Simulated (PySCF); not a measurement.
# C2H5Si2 (SMILES [SiH2]C#C[SiH3]) at UMP2/STO-3G

What is the vertical ionisation energy of C2H5Si2 at UMP2/STO-3G? Input form: a Python script.

The calculation is run with PySCF 2.14.0.

### Step 1. Starting point

C2H5Si2: 9 atoms, total charge 0, spin state doublet. SMILES: `[SiH2]C#C[SiH3]`. The coordinates come from a PBE0-D4/def2-TZVP relaxation.

Bond lengths: Si1–C2 1.802 Å, C2–C3 1.219 Å, C3–Si4 1.824 Å, Si1–H5 1.483 Å, Si1–H6 1.483 Å, Si4–H7 1.483 Å, Si4–H8 1.483 Å, Si4–H9 1.483 Å. Some angles: Si1–C2–C3 174.7°, C2–C3–Si4 179.2°, C2–Si1–H5 111.6°, C2–Si1–H6 111.6°, C3–Si4–H7 109.4°, C3–Si4–H8 109.1°, C3–Si4–H9 109.1°, H5–Si1–H6 112.7°, H7–Si4–H8 109.7°, H7–Si4–H9 109.7°.

### Step 2. A single-point energy at UMP2/STO-3G

The input, run.py:

```python
# [SiH2]C#C[SiH3]
from pyscf import gto, scf, mp

system = gto.M(
    atom=[
    ('Si', (-0.083300, 2.376400, -1.321900)),
    ('C', (-0.023100, 0.801400, -0.449000)),
    ('C', (0.126900, -0.244300, 0.159700)),
    ('Si', (0.325700, -1.814500, 1.066500)),
    ('H', (-0.415500, 2.194400, -2.755900)),
    ('H', (-0.980900, 3.343200, -0.644000)),
    ('H', (-0.967800, -2.540700, 1.082700)),
    ('H', (1.354200, -2.640400, 0.388100)),
    ('H', (0.752400, -1.521900, 2.456600)),
],
    spin=1,
    max_memory=1860,
    verbose=3,
    basis='sto-3g',
)

hf = scf.UHF(system)
hf.conv_tol = 1e-10
hf.kernel()
if not hf.converged:
    hf = hf.newton().run(hf.mo_coeff, hf.mo_occ)

pt = mp.MP2(hf, frozen=12).run()
energy = pt.e_tot
print('E(%s) = %.9f' % ('MP2', energy))
```

The run is started by

```console
$ OMP_NUM_THREADS=1 python run.py
```

Output:

```text
converged SCF energy = -648.824862584032  <S^2> = 1.0560962  2S+1 = 2.2856913
E(UMP2) = -649.014258315139  E_corr = -0.189395731107434
E(SCS-UMP2) = -649.023686992985  E_corr = -0.198824408952832
E(MP2) = -649.014258315
```

Run time: 0.72 s. Hardware: 1 thread of Arm Neoverse V2, shared host; peak memory 0.12 GiB.

### Step 3. The singlet cation

The input, input.py:

```python
from pyscf import gto, scf, mp

system = gto.M(
    atom='''
Si    -0.157414     4.490745    -2.498029
C     -0.043653     1.514427    -0.848487
C      0.239806    -0.461660     0.301789
Si     0.615484    -3.428908     2.015393
H     -0.785181     4.146815    -5.207896
H     -1.853632     6.317732    -1.216984
H     -1.828877    -4.801227     2.046006
H      2.559067    -4.989633     0.733403
H      1.421830    -2.875974     4.642301
''',
    unit='bohr',
    spin=0,
    charge=1,
    max_memory=1860,
    verbose=3,
    basis='sto-3g',
)

myscf = scf.RHF(system)
myscf.conv_tol = 1e-10
myscf.kernel()
if not myscf.converged:
    myscf = myscf.newton().run(myscf.mo_coeff, myscf.mo_occ)

pt = mp.MP2(myscf, frozen=12).run()
energy = pt.e_tot
print('Final energy', energy)
```

The run is started by

```console
$ OMP_NUM_THREADS=1 python input.py
```

Output:

```text
converged SCF energy = -648.622958602634
E(RMP2) = -648.853117928291  E_corr = -0.230159325657037
E(SCS-RMP2) = -648.862676393211  E_corr = -0.239717790576327
Final energy -648.8531179282912
```

It took 0.66 s on 1 thread of Arm Neoverse V2, shared host; peak memory 0.12 GiB.

### Step 4. What came out

At UMP2/STO-3G, 12 core orbitals frozen:

```
                                                                   quantity          value
                                              doublet C2H5Si2: total energy  -649.01426 Eh
                      doublet C2H5Si2: dipole moment (Hartree–Fock density)         0.64 D
doublet C2H5Si2: HOMO energy (Hartree–Fock orbitals) (highest over α and β)       -6.43 eV
 doublet C2H5Si2: LUMO energy (Hartree–Fock orbitals) (lowest over α and β)        6.16 eV
              doublet C2H5Si2: correlation energy (12 core orbitals frozen)     -189.4 mEh
                         doublet C2H5Si2: ⟨S²⟩ of the reference determinant          1.056
                                               singlet cation: total energy  -648.85312 Eh
                        singlet cation: HOMO energy (Hartree–Fock orbitals)      -14.11 eV
                        singlet cation: LUMO energy (Hartree–Fock orbitals)       -4.30 eV
                      singlet cation: HOMO–LUMO gap (Hartree–Fock orbitals)        9.81 eV
               singlet cation: correlation energy (12 core orbitals frozen)     -230.2 mEh
                         vertical ionisation energy (to the singlet cation)       4.385 eV
```

In words: The vertical ionisation energy comes to 4.38 eV (101 kcal/mol). Only the singlet of the ionised species was computed; a triplet could lie lower. In a minimal basis such a difference can be off by several eV, whatever the method. ⟨S²⟩ (doublet C2H5Si2) is 1.06 where a pure doublet has 0.75: the reference is spin-contaminated. Mulliken charges (singlet cation) of the mean-field density run from -0.27 on C2 to +0.98 on Si1; they depend strongly on the basis.
